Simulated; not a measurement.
# TiHBr: one candidate of a structure search

Aim: relax a trial structure of TiHBr and see where it ends.

Computed with an electronic-structure code (DFT PBE+D3(BJ), scalar-relativistic, plane waves, PAW, unless a step's input says otherwise).

**1. The system as given**

Symmetry: R3m, No. 160, trigonal system. The conventional cell has a = 3.458 Å, b = 3.458 Å, c = 14.897 Å, α = 90.00°, β = 90.00°, γ = 120.00°. Ti (site symmetry 3m) has 3 H at 2.25 Å and 3 Br at 2.60 Å in its first shell of neighbours. H (site symmetry 3m) has 3 Ti at 2.25 Å in its first shell of neighbours. Br (site symmetry 3m) is surrounded by 3 Ti at 2.60 Å.

As a file:

```cif
data_structure
_symmetry_space_group_name_H-M 'R3m:H'
_symmetry_Int_Tables_number 160
_cell_length_a 3.4580
_cell_length_b 3.4580
_cell_length_c 14.8972
_cell_angle_alpha 90.000
_cell_angle_beta 90.000
_cell_angle_gamma 120.000
_cell_volume 154.27
loop_
_atom_site_label
_atom_site_type_symbol
_atom_site_symmetry_multiplicity
_atom_site_Wyckoff_symbol
_atom_site_fract_x
_atom_site_fract_y
_atom_site_fract_z
_atom_site_occupancy
Ti1 Ti 3 a 0.33333 0.66667 0.06965 1
H1 H 3 a 0.00000 0.00000 0.00000 1
Br1 Br 3 a 0.00000 0.00000 0.18145 1
```

Recipe of the guess: close-packed anion layers stacked AB|B, with sites between them filled layer by layer (R3m, No. 160). Lengths come from tabulated atomic sizes and are only a guess.

**2. The guess as it stands, on a coarse mesh**

The input, input.yaml:

```yaml
crystal:
  lattice:
    - [1.729, 0.99823862, 4.96574543]
    - [-1.729, 0.99823862, 4.96574543]
    - [0.0, -1.99647723, 4.96574543]
  atoms:
    - { symbol: Ti, position: [0.5970173, 0.5970173, 0.5970173], spin: 1.0 }
    - { symbol: H, position: [0.0, 0.0, 0.0] }
    - { symbol: Br, position: [0.81854757, 0.81854757, 0.81854757] }
basis:
  ecutwfc: 420
kpoints:
  mp_grid: { grid: [6, 6, 6] }
hamiltonian:
  xc: pbe
  dispersion: d3bj
scf:
  occupations: { method: gaussian, width: 0.1 }
  lower_state_search: "off"
output:
  forces: true
  stress: true
  eigenvalues: true
  populations: true
magnetization:
  spin_polarized: true
```

Command:

```
$ dft run input.yaml --threads 1 --pin off --max-ram 2560MiB --backend cpu --events-out ev --progress --plain --runs-dir out
```

The program printed, shortened:

```text
[...]
SCF converged after 17 iterations
Magnetization: 0.0000 μB (10.0000 up, 10.0000 down)
Absolute magnetization: 0.0000 μB (∫|ρ↑−ρ↓|, with the PAW one-centre terms)
Spin contamination: 0.0000 ħ² per cell (⟨S²⟩ above its minimum at these occupations)
Per-site moments (μB) at R_I (Å): [(2.0323705871537445e-6, 0.9281249973409728), (-1.028002540372273e-6, 0.9281249973409728), (-6.520188529140029e-7, 1.072500023853977)]
Free energy (F): -5300.489159 eV
[...]
E sigma→0 (E₀):  -5300.488256 eV
Entropy (-TS):   -0.001807 eV (-0.602 meV/atom)
Fermi energy:    8.014482 eV
[...]
--- Forces (eV/Å), atoms counted from 1 ---
  atom   1  Ti     0.00000000     0.00000000     0.74110226
  atom   2  H      0.00000000    -0.00000000    -0.49571339
  atom   3  Br     0.00000000    -0.00000000    -0.24538997
[...]
--- Stress (GPa, compression-positive) ---
      -12.556452      -0.000000       0.000000
       -0.000000     -12.556452       0.000000
        0.000000       0.000000      -2.843598
  P = ⅓ Tr σ = -9.3188 GPa (-93.188 kbar)
--- Band table (eV; the first three rows and the last of 64) ---
  k-point 0 ↑: bands = ["-49.8206", "-26.2654", "-25.9238", "-25.9238", "-9.4235", "1.9073", "3.1514", "4.5251", "4.5251", "8.2619", "8.2619", "8.3840", "9.2991", "9.2991", "12.4603"]
[...]
--- Löwdin populations: 3 sites ---
  site symbol       q [e]    m [muB]
     0     Ti     11.4410     0.0000
     1      H      1.3259    -0.0000
     2     Br      7.0570    -0.0000
  spilling = 0.008805 (of n_electrons = 20.000000)
```

It took 18 s on 1 thread of Arm Neoverse N1, shared host; peak memory 0.34 GiB.

By site:

```
atom  Löwdin electrons
 Ti1             11.44
  H2              1.33
 Br3              7.06
```

The Löwdin counts miss 0.18 of the 20 electrons, which the atomic orbitals do not span, so they are no charges.

The probe gives pressure -9.3 GPa, largest force 0.74 eV/Å, gap on this mesh none (metal). A cheap, loose relaxation comes first.

**3. Coarse relaxation**

Edit input.yaml of step 2 so:

```diff
@@ -26 +26,6 @@
   spin_polarized: true
+relax:
+  adjacent_minimum: "off"
+  f_tol: 0.04
+  max_steps: 70
+  cell: { stress_tol: 0.4 }
```

Command:

```
$ dft run input.yaml --threads 1 --pin off --max-ram 2560MiB --backend cpu --events-out ev --progress --plain --runs-dir out
```

The program printed:

```text
Warning: RAYON_NUM_THREADS=1 ignored (pool sized by the plan → 1); use --threads N
basis.fft_grid_basis auto: the FFT boxes are laid along the combinations [[1, 0, -1], [0, 1, -1], [0, 0, 1]] of the cell's own vectors, 3.458, 3.458 and 5.352 Å long. The dense box has 24×24×36 points. Along the cell's own vectors, as sized, it would have 36×36×36, 2.25 times as many. Of the 6 symmetry operations that the crystal satisfies within crystal.symmetry.tolerance (time reversal apart; of a slab, those that keep its plane) the dense box along the cell's own vectors carries 6, and the one as laid loses 4 of those. basis.fft_grid_basis: typed keeps the cell's own vectors: state it where this run's energies or levels are differenced outside the engine with another run's, or held beside a run that keeps those vectors.
Engine: dft, aarch64-unknown-linux-gnu
Pseudopotentials: kind: paw
Pseudopotential: Ti, paw, valence charge 12, recommended cutoff 420 eV (normal), Ti.paw
Pseudopotential: H, paw, valence charge 1, recommended cutoff 420 eV (normal), H.paw
Pseudopotential: Br, paw, valence charge 7, recommended cutoff 420 eV (normal), Br.paw
Functional definition: PBE
  parameter kappa = 0.804
  parameter beta = 0.06672455060314922
  exchange = pbe_x(kappa = kappa, mu = beta*pi^2/3)
  correlation = pbe_c(beta = beta)
Crystal: 3 atoms, lattice volume = 51.424 Å³
Basis set: ecut = 420 eV, 995 PW (Γ), FFT grids on a1−a3, a2−a3, a3, exchange–correlation on 48×48×72 points (8 copies of the dense FFT grid, shifted against one another)
Bands: 15, of which v1, the nominal top of the filled ones, is band 10 counted from 1 (9 counted from 0)
Symmetry: 6 space group operations
Space group: R3m (ITA 160), of the structure as read, at distance tolerance 3.7e-5 Å
Magnetic group: BNS 160.65 (UNI 1295), of the structure as read, at distance tolerance 3.7e-5 Å
k-points: 32 of 216 (time reversal used)
Non-local potential: Ti, projectors of the file, l = 0: 3, l = 1: 2, l = 2: 3, l = 3: 1
Non-local potential: H, projectors of the file, l = 0: 2, l = 1: 1
Non-local potential: Br, projectors of the file, l = 0: 2, l = 1: 2, l = 2: 2
PAW form: soft (Blöchl's): semilocal exchange-correlation on the pseudo side does not see the compensation charge
PAW one-centre angular grid: Ti, 590 points (default); XC on 64 Gauss nodes
PAW one-centre angular grid: H, 110 points (default); XC on 64 Gauss nodes
PAW one-centre angular grid: Br, 110 points (default); XC on 64 Gauss nodes
Initial density: superposition of atomic densities (chi_scale 0.1, normalization cell, long waves kept (reshape's long-wave potential 0.02 eV rms))
Starting moments: Σ|m| = 1 μB on 1 of 3 sites
Initial wavefunctions: pseudopotential atomic-orbital guess
Functional: x = pbe(κ = 0.804, μ = 0.2195149727645171), c = pbe(β = 0.06672455060314922)
SCF iter   1: F=—  HF=-5304.218734 eV  |F-HF|=—  |Δ(HF+E_count)|=         —  Δρ=8.01e-2 (↑7.23e-2 ↓8.01e-2)  dr2=2.91e1  dr2_m=3.88e-2  M=0.745 μB ∫|m|=1.027 μB  β_m=0.30  ethr=3.10e-3  ⟨swp⟩=5.4  Hψ=4636  notcnv=0
preconditioner: auto → Kerker (q_TF=auto, 2.331 Å⁻¹)  [metal: Δε(μ)=0.005 eV  Ē_g=6.268 eV  σ=0.100 eV  W_gap=0.03  n_scr=14 (ndim 8)  ℏωp=17.9 eV  f_vac=0.000  D(μ)=3.23/eV (n_scr^D=28)]
spin=Collinear: Kerker preconditioning applied to the charge; magnetization (m = ρ↑ − ρ↓) channel mixes plain (no charge-response kernel on spin).
SCF iter   2: F=—  HF=-5301.397507 eV  |F-HF|=—  |Δ(HF+E_count)|=    2.82e0  Δρ=3.84e-2 (↑3.84e-2 ↓2.99e-2)  dr2=3.23e0  dr2_m=2.77e-1  M=0.268 μB ∫|m|=0.438 μB  β_m=0.30  ethr=3.10e-3  ⟨swp⟩=3.0  Hψ=2618  notcnv=0  defer=30
SCF iter   3: F=—  HF=-5300.985037 eV  |F-HF|=—  |Δ(HF+E_count)|=   4.12e-1  Δρ=2.81e-2 (↑2.81e-2 ↓2.38e-2)  dr2=1.85e0  dr2_m=1.87e-1  M=0.189 μB ∫|m|=0.342 μB  β_m=0.30  ethr=3.10e-3  ⟨swp⟩=2.0  Hψ=1654  notcnv=0  defer=40
SCF iter   4: F=—  HF=-5300.477530 eV  |F-HF|=—  |Δ(HF+E_count)|=   5.08e-1  Δρ=2.07e-2 (↑1.47e-2 ↓2.07e-2)  dr2=2.05e-1  dr2_m=1.16e-1  M=0.146 μB ∫|m|=0.269 μB  β_m=0.30  ethr=3.10e-3  ⟨swp⟩=3.2  Hψ=1953  notcnv=0  defer=42
SCF iter   5: F=—  HF=-5300.459126 eV  |F-HF|=—  |Δ(HF+E_count)|=   1.84e-2  Δρ=1.64e-2 (↑1.64e-2 ↓1.18e-2)  dr2=6.35e-2  dr2_m=8.54e-2  M=0.087 μB ∫|m|=0.193 μB  β_m=0.30  ethr=1.02e-3  ⟨swp⟩=2.6  Hψ=1890  notcnv=0  defer=36
SCF iter   6: F=—  HF=-5300.469282 eV  |F-HF|=—  |Δ(HF+E_count)|=   1.02e-2  Δρ=1.31e-2 (↑1.31e-2 ↓8.78e-3)  dr2=2.32e-2  dr2_m=5.41e-2  M=0.058 μB ∫|m|=0.150 μB  β_m=0.30  ethr=3.17e-4  ⟨swp⟩=2.4  Hψ=1616  notcnv=0  defer=34
SCF iter   7: F=—  HF=-5300.475193 eV  |F-HF|=—  |Δ(HF+E_count)|=   5.91e-3  Δρ=9.31e-3 (↑7.34e-3 ↓9.31e-3)  dr2=6.60e-3  dr2_m=3.22e-2  M=0.042 μB ∫|m|=0.124 μB  β_m=0.30  ethr=1.16e-4  ⟨swp⟩=2.6  Hψ=1766  notcnv=0  defer=34
SCF iter   8: F=—  HF=-5300.480528 eV  |F-HF|=—  |Δ(HF+E_count)|=   5.33e-3  Δρ=7.10e-3 (↑5.77e-3 ↓7.10e-3)  dr2=2.33e-3  dr2_m=1.94e-2  M=0.032 μB ∫|m|=0.101 μB  β_m=0.30  ethr=3.30e-5  ⟨swp⟩=1.3  Hψ=1446  notcnv=0  defer=27
Mixer restart at iter 8: flushing history
spin-set hold released at iteration 8 (site moments contracting): the magnetisation degrees of freedom join the quasi-Newton model from the next iteration; the mixer history was flushed
SCF iter   9: F=—  HF=-5300.483624 eV  |F-HF|=—  |Δ(HF+E_count)|=   3.10e-3  Δρ=5.17e-3 (↑4.77e-3 ↓5.17e-3)  dr2=5.88e-4  dr2_m=1.16e-2  M=0.025 μB ∫|m|=0.083 μB  β_m=0.65  ethr=1.17e-5  ⟨swp⟩=1.5  Hψ=975  notcnv=0  defer=27
SCF iter  10: F=—  HF=-5300.489082 eV  |F-HF|=—  |Δ(HF+E_count)|=   5.46e-3  Δρ=1.13e-3 (↑2.51e-4 ↓1.13e-3)  dr2=9.63e-4  dr2_m=1.46e-4  M=0.006 μB ∫|m|=0.024 μB  β_m=0.58  ethr=2.94e-6  ⟨swp⟩=2.1  Hψ=1470  notcnv=0  defer=27
SCF iter  11: F=—  HF=-5300.489030 eV  |F-HF|=—  |Δ(HF+E_count)|=   5.14e-5  Δρ=2.68e-4 (↑2.68e-4 ↓2.60e-4)  dr2=2.02e-5  dr2_m=3.07e-5  M=0.004 μB ∫|m|=0.015 μB  β_m=0.79  ethr=2.94e-6  ⟨swp⟩=2.5  Hψ=1566  notcnv=0  defer=27
SCF iter  12: F=—  HF=-5300.489121 eV  |F-HF|=—  |Δ(HF+E_count)|=   9.09e-5  Δρ=1.58e-4 (↑1.41e-4 ↓1.58e-4)  dr2=7.45e-6  dr2_m=1.00e-5  M=0.002 μB ∫|m|=0.009 μB  β_m=0.90  ethr=1.01e-7  ⟨swp⟩=2.0  Hψ=1517  notcnv=0  defer=27
SCF iter  13: F=—  HF=-5300.489157 eV  |F-HF|=—  |Δ(HF+E_count)|=   3.57e-5  Δρ=4.63e-5 (↑4.31e-5 ↓4.63e-5)  dr2=1.19e-7  dr2_m=9.30e-7  M=0.000 μB ∫|m|=0.002 μB  β_m=0.95  ethr=3.72e-8  ⟨swp⟩=2.1  Hψ=1582  notcnv=0  defer=27
iter 14 did not close the SCF: its close was put off for a magnetic moment that had not settled (scf_convergence_deferred on its scf_iter line)
SCF iter  14: F=-5300.489159 eV  HF=-5300.489159 eV  |F-HF|=7.91e-9  |Δ(HF+E_count)|=   2.40e-6  Δρ=8.01e-6 (↑8.01e-6 ↓6.87e-6)  dr2=4.99e-8  dr2_m=1.78e-8  M=0.000 μB ∫|m|=0.000 μB  β_m=0.97  ethr=5.00e-10  ⟨swp⟩=9.1  Hψ=5414  notcnv=0
iter 15 did not close the SCF: its close was put off for a magnetic moment that had not settled (scf_convergence_deferred on its scf_iter line)
SCF iter  15: F=-5300.489159 eV  HF=-5300.489159 eV  |F-HF|=3.55e-11  |Δ(HF+E_count)|=   5.16e-8  Δρ=2.57e-6 (↑1.79e-6 ↓2.57e-6)  dr2=6.68e-9  dr2_m=1.24e-9  M=0.000 μB ∫|m|=0.000 μB  β_m=0.99  ethr=2.49e-10  ⟨swp⟩=2.0  Hψ=3155  notcnv=0
iter 16 did not close the SCF: its close was put off for a magnetic moment that had not settled (scf_convergence_deferred on its scf_iter line)
SCF iter  16: F=-5300.489159 eV  HF=-5300.489159 eV  |F-HF|=2.01e-10  |Δ(HF+E_count)|=   4.54e-9  Δρ=1.08e-6 (↑1.08e-6 ↓9.23e-7)  dr2=1.26e-9  dr2_m=3.20e-10  M=0.000 μB ∫|m|=0.000 μB  β_m=0.99  ethr=3.34e-11  ⟨swp⟩=2.0  Hψ=2779  notcnv=0
SCF iter  17: F=-5300.489159 eV  HF=-5300.489159 eV  |F-HF|=6.73e-11  |Δ(HF+E_count)|=   1.22e-9  Δρ=2.74e-7 (↑2.74e-7 ↓2.30e-7)  dr2=1.48e-10  dr2_m=1.48e-11  M=0.000 μB ∫|m|=0.000 μB  ethr=6.28e-12  ⟨swp⟩=1.0  Hψ=2757  notcnv=0
WARN: the starting moments were not kept: the SCF closed with an absolute magnetisation of 6.5e-6 μB, where they sum to 1 μB in size (1 site). That is at most 0.1 of that sum. Measured as dr2_m measures the in/out step, that magnetisation stands 9.6e-12 eV from none, at or under the dr2_threshold of 1.0e-7 eV: it is no larger than a step whose dr2_m would equal this threshold. The system may hold no moment; this SCF shows only that its start led to no more than that. To try another start: raise the starting moments (crystal.atoms[].spin, magnetization.per_species, magnetization.initial_magnetization, or on a non-collinear deck that types none of these the spinor_matrix: blocks that start its atoms; where the total moment is fixed, keep their sum and leave initial_magnetization as it is; typed ones take the place of any that the run laid by itself, positive ones on a crystal's lanthanoids without a Hubbard term where scf.initial_density.shell_occupations: [] is typed) or, if the notice of its spin-set hold's release reads "site moments contracting" or "site moments show no strong build", lengthen the hold (scf.mixing.spin_hold: { on: { confirm: 4 } }). Each may lead to a state that holds a moment. A second SCF, from the converged charge density, with the starting moments and any scf.initial_density.shell_occupations laid on it anew, would have followed, and was not run: the deck does not ask for one (magnetization.retry_lost_moments is false, the default). To let it run, set magnetization.retry_lost_moments: true and run the deck again, where that key's refused combinations let it; where memory then withholds it, that run's warning says so.
SCF 1 converged in 17 iterations: F = -5300.489159 eV  dr2 = 1.48e-10
relax step   1: F+E_penalty+E_count = -5300.48915920 eV  Δ(F+E_penalty+E_count) = +0.000e0 eV  max|allowed force component| = 7.411e-1 eV/Å  Δτ_max = 0.0000 Å  P = -9.319 GPa  Ω = 51.424 Å³  (17 SCF iters, dr2 threshold 1.00e-7 eV, accepted)
[... from here on, the SCF cycles and remarks between the steps are left out ...]
relax step   2: F+E_penalty+E_count = -5300.90056691 eV  Δ(F+E_penalty+E_count) = -4.114e-1 eV  max|allowed force component| = 2.550e-1 eV/Å  Δτ_max = 0.0977 Å  P = -6.249 GPa  Ω = 46.006 Å³  energy of the carried Pulay correction = +1.635e-3 eV  (12 SCF iters, dr2 threshold 3.00e-7 eV, accepted)
relax step   3: F+E_penalty+E_count = -5300.97679439 eV  Δ(F+E_penalty+E_count) = -7.623e-2 eV  max|allowed force component| = 2.612e-1 eV/Å  Δτ_max = 0.0910 Å  P = +4.264 GPa  Ω = 39.580 Å³  energy of the carried Pulay correction = +3.827e-3 eV  (11 SCF iters, dr2 threshold 3.00e-7 eV, accepted)
relax step   4: F+E_penalty+E_count = -5301.02033350 eV  Δ(F+E_penalty+E_count) = -4.354e-2 eV  max|allowed force component| = 1.568e-1 eV/Å  Δτ_max = 0.0617 Å  P = -0.112 GPa  Ω = 40.744 Å³  energy of the carried Pulay correction = +3.407e-3 eV  (10 SCF iters, dr2 threshold 3.00e-7 eV, accepted)
relax step   5: F+E_penalty+E_count = -5301.00592425 eV  Δ(F+E_penalty+E_count) = +1.441e-2 eV  max|allowed force component| = 3.117e-1 eV/Å  Δτ_max = 0.0832 Å  P = -0.968 GPa  Ω = 41.461 Å³  energy of the carried Pulay correction = +3.154e-3 eV  (10 SCF iters, dr2 threshold 3.00e-7 eV, rejected (line search))
relax step   6: F+E_penalty+E_count = -5301.02433287 eV  Δ(F+E_penalty+E_count) = -3.999e-3 eV  max|allowed force component| = 5.244e-2 eV/Å  Δτ_max = 0.0239 Å  P = +0.104 GPa  Ω = 40.553 Å³  energy of the carried Pulay correction = +3.475e-3 eV  (10 SCF iters, accepted)
relax step   7: F+E_penalty+E_count = -5301.02423481 eV  Δ(F+E_penalty+E_count) = +9.806e-5 eV  max|allowed force component| = 6.449e-2 eV/Å  Δτ_max = 0.0142 Å  P = -0.059 GPa  Ω = 40.810 Å³  energy of the carried Pulay correction = +3.383e-3 eV  (9 SCF iters, dr2 threshold 1.72e-7 eV, rejected (line search))
relax step   8: F+E_penalty+E_count = -5301.02461505 eV  Δ(F+E_penalty+E_count) = -2.822e-4 eV  max|allowed force component| = 3.419e-3 eV/Å  Δτ_max = 0.0059 Å  P = +0.022 GPa  Ω = 40.666 Å³  energy of the carried Pulay correction = +3.435e-3 eV  (9 SCF iters, accepted)
relax step   9: F+E_penalty+E_count = -5301.02149404 eV  Δ(F+E_penalty+E_count) = +3.121e-3 eV  max|allowed force component| = 3.053e-3 eV/Å  Δτ_max = 0.0000 Å  P = +0.006 GPa  Ω = 40.666 Å³  stress off target by 4.04e-2 GPa  SCF on the basis re-selected at this cell (its energy is not comparable with the rows above)  (6 SCF iters)
basis re-selected at this cell: Δ(F+E_penalty+E_count) = +3.121e-3 eV, ΔP = -0.016 GPa vs the last step (what re-selecting the basis moved, of the pressure what is left beyond the Pulay correction that the steps carried, after the strain that the cell walked since its last selection, with what the two solves' SCF thresholds leave and, on support functions, any second-order correction that the steps lacked; it is no measure of the basis error at this ecutwfc). This SCF's stress stands 4.04e-2 GPa from its target on what of the cell is left free (relax.cell.stress_tol is 4.00e-1 GPa) and its largest allowed force component is 3.05e-3 eV/Å (relax.f_tol is 4.00e-2 eV/Å): within both
SCF converged after 6 iterations
Magnetization: 0.0000 μB (10.0000 up, 10.0000 down)
Absolute magnetization: 0.0000 μB (∫|ρ↑−ρ↓|, with the PAW one-centre terms)
Spin contamination: 0.0000 ħ² per cell (⟨S²⟩ above its minimum at these occupations)
Per-site moments (μB) at R_I (Å): [(4.966799956704988e-8, 0.818488279741899), (-5.667238050357364e-9, 0.818488279741899), (-2.2698639169724463e-8, 1.0407800303643793)]
Free energy (F): -5301.021494 eV
Harris-Foulkes:  -5301.021494 eV  (|F-HF|=7.37e-11)
Internal energy: -5301.020858 eV  (E = F + TS)
E sigma→0 (E₀):  -5301.021176 eV
Entropy (-TS):   -0.000636 eV (-0.212 meV/atom)
Fermi energy:    11.204459 eV
--- Per-component energies (eV) ---
  E_band       = -175.076064
  E_kinetic    = 421.941516
  E_local      = -1192.138866  (includes V_loc(G=0)·N_el)
  E_nonlocal   = 80.514160
  E_hartree    = 468.390164
  E_xc         = -372.292297
  E_vxc        = -239.115255  (∫ρ·V_xc dr)
  E_paw        = -3294.873777  (= ΣΔE_a)
  E_vpaw       = -183.056787  (= ΣTr[D̂ρ^β])
  E_aug_tail   = -0.001017  (compensation charges beyond the density's cutoff)
  E_ewald      = -1411.545831
  E_disp       = -1.014911  (pairwise vdW)
  E_smearing   = -0.000636  (= −TS)
  E_closure    = -0.000000  (closes the sum)
  Σ components = -5301.021494   (vs F -5301.021494, Δ=0.00e0)
--- Forces (eV/Å), atoms counted from 1 ---
  atom   1  Ti     0.00000000    -0.00000000    -0.00220730
  atom   2  H      0.00000000    -0.00000000    -0.00085679
  atom   3  Br     0.00000000     0.00000000     0.00304715
  max |Σ_I F_I| component: 1.69e-5 eV/Å
--- Stress (GPa, compression-positive) ---
       -0.011735       0.000000       0.000000
        0.000000      -0.011735       0.000000
        0.000000       0.000000       0.040406
  P = ⅓ Tr σ = 0.0056 GPa (0.056 kbar)
--- Band table (eV; the first three rows and the last of 64) ---
  k-point 0 ↑: bands = ["-46.4433", "-22.9988", "-22.4678", "-22.4678", "-7.2035", "4.2462", "5.1641", "8.2451", "8.2451", "11.4323", "11.4323", "12.1102", "12.7879", "12.7879", "16.7434"]
  k-point 1 ↑: bands = ["-46.4367", "-22.9889", "-22.5258", "-22.4807", "-6.9089", "4.3133", "5.5189", "6.8665", "7.9017", "10.8611", "11.6661", "12.2222", "12.8315", "12.9352", "17.6805"]
  k-point 2 ↑: bands = ["-46.4235", "-22.9691", "-22.6400", "-22.5062", "-6.2270", "4.0651", "4.9592", "6.3187", "7.2809", "10.4613", "11.9786", "12.4162", "13.0878", "13.2147", "16.2629"]
  k-point 31 ↓: bands = ["-46.4432", "-23.0074", "-22.4680", "-22.4680", "-7.0095", "2.0824", "8.1930", "8.4191", "8.4191", "11.5696", "11.5696", "11.5988", "12.1875", "12.1875", "16.0678"]
--- Relaxed structure (8 steps of the walk, 6 accepted, 1 SCFs on fresh bases) ---
  F+E_penalty+E_count = -5301.02149404 eV   max|allowed force component| = 3.053e-3 eV/Å   (the final SCF, on the basis selected at the relaxed cell)
  cell:  # Å, volume = 40.6661 Å³
    - [1.6006891414120203, 0.9241583082209129, 4.581709826459941]
    - [-1.6006891414120203, 0.9241583082209129, 4.581709826459941]
    - [1.0966088674380659e-17, -1.8483166118285108, 4.581709827390474]
  atoms:
    - { symbol: Ti, position: [0.6091506337011815, 0.6091506337011815, 0.6091506337011816] }
    - { symbol: H, position: [-0.0050111671883920775, -0.0050111671883920775, -0.0050111671883920775] }
    - { symbol: Br, position: [0.8114254034872099, 0.8114254034872099, 0.8114254034872102] }
--- Löwdin populations: 3 sites ---
  site symbol       q [e]    m [muB]
     0     Ti     11.5608     0.0000
     1      H      1.2716    -0.0000
     2     Br      6.9899    -0.0000
  spilling = 0.008881 (of n_electrons = 20.000000)
```

It took 2 min on 1 thread of Arm Neoverse N1, shared host; peak memory 0.35 GiB.

Step by step:

```
step  E - E(step 1) (eV/cell)  largest force component (eV/Å)  pressure (GPa)  volume (Å³)
   1                   0.0000                          0.7411           -9.32        51.42
   2                  -0.4114                          0.2550           -6.25        46.01
   3                  -0.4876                          0.2612            4.26        39.58
   4                  -0.5312                          0.1568           -0.11        40.74
   5                  -0.5168                          0.3117           -0.97        41.46
   6                  -0.5352                          0.0524            0.10        40.55
   7                  -0.5351                          0.0645           -0.06        40.81
   8                  -0.5355                          0.0034            0.02        40.67
   9                  -0.5323                          0.0031            0.01        40.67
```

Step 1 is the start. Step 9 repeats the geometry before it on a plane-wave basis chosen anew for that cell, so its energy need not be comparable with the rows above. Steps 5, 7 were tried and not accepted.

Lengths and angles in the start's conventional setting:

|  | before | after | change |
| --- | --- | --- | --- |
| a (Å) | 3.458 | 3.201 | -7.4 % |
| b (Å) | 3.458 | 3.201 | -7.4 % |
| c (Å) | 14.897 | 13.745 | -7.7 % |
| volume (Å³/atom) | 17.14 | 13.56 | -20.9 % |
| shortest distance (Å) | 2.250 | 1.984 | -11.8 % |
| space group (0.01 Å) | R3m | R3m | same |

Forces and stress were held to the start's 6 operations: a distortion of lower symmetry was not tested.

Per atom:

```
atom  Löwdin electrons
 Ti1             11.56
  H2              1.27
 Br3              6.99
```

The Löwdin counts miss 0.18 of the 20 electrons, which the atomic orbitals do not span, so they are no charges.

(Part 1 of 3 ends here.)
